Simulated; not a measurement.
This script makes vertical energies of changing the electron count of C2H4FIn, SMILES [F][In]1[CH2][CH2]1 with the program, Python API.

`c2h4fin.py`
```python
'''Vertical ionisation energy and electron affinity of C2H4FIn.'''

import dft as az

SETTINGS = {
    'basis': 'def2-SVPD',
    'xc': 'r2scan',
}


def total_energy(molecule, charge=0, unpaired=0):
    calc = molecule.calculation().basis(gaussian=SETTINGS['basis']).functional(SETTINGS['xc'])
    if charge:
        calc = calc.charge(charge)
    if unpaired:
        calc = calc.spin('collinear', total=unpaired)
    report = calc.run(threads=1).report
    if report['published_state_doubts']:
        print('  doubts:', report['published_state_doubts'])
    return report['free_energy_ev']

geometry_ang = [
    ('F', (-0.6415, -0.4951, 2.2393)),
    ('In', (0.5666, -0.8726, 1.1905)),
    ('C', (0.0549, 0.6325, 0.0992)),
    ('C', (0.1542, -0.539, -0.842)),
    ('H', (1.1204, 1.025, 0.185)),
    ('H', (-0.5911, 1.4426, -0.2617)),
    ('H', (0.2908, -0.2017, -1.8735)),
    ('H', (-0.8622, -1.0488, -0.7924)),
]
system = az.Crystal.molecule()
for symbol, xyz in geometry_ang:
    system = system.atom(symbol, xyz)

# total-energy differences at one geometry
parent = total_energy(system, 0, 0)
cation = total_energy(system, 1, 1)
print(f'E(N)   = {parent:.5f} eV')
print(f'E(N-1) = {cation:.5f} eV  (1 unpaired)')
print(f'vertical ionisation energy {cation - parent:.3f} eV')
anion = total_energy(system, -1, 1)
print(f'E(N+1) = {anion:.5f} eV  (1 unpaired)')
print(f'vertical electron affinity {parent - anion:.3f} eV' + ('' if anion < parent else ' (unbound in this basis)'))
print(f'fundamental gap IP - EA = {cation + anion - 2 * parent:.3f} eV')
```

What does it cost to change the electron count at this fixed geometry?

At this unrelaxed geometry removing an electron costs 7.29 eV and adding one releases 1.86 eV.

The output:

```console
$ python c2h4fin.py
E(N)   = -10018.84411 eV
E(N-1) = -10011.54926 eV  (1 unpaired)
vertical ionisation energy 7.295 eV
E(N+1) = -10020.70820 eV  (1 unpaired)
vertical electron affinity 1.864 eV
fundamental gap IP - EA = 5.431 eV
```

What to keep in mind:
- Total energies depend on the basis set; only differences at equal settings carry meaning.
- The geometry is a force-field or estimated start, not a minimum of this method, and the basis set is short of its limit. All parts are taken at fixed geometry, without zero-point energy. At an unrelaxed start these energies can be a whole eV from those at the minimum, and a small affinity can change sign.
- def2 sets replace the cores of elements past krypton by effective core potentials.
- Run time: 82 s on 1 thread of Arm Neoverse V1, with other jobs on the host, peak memory 0.41 GiB.
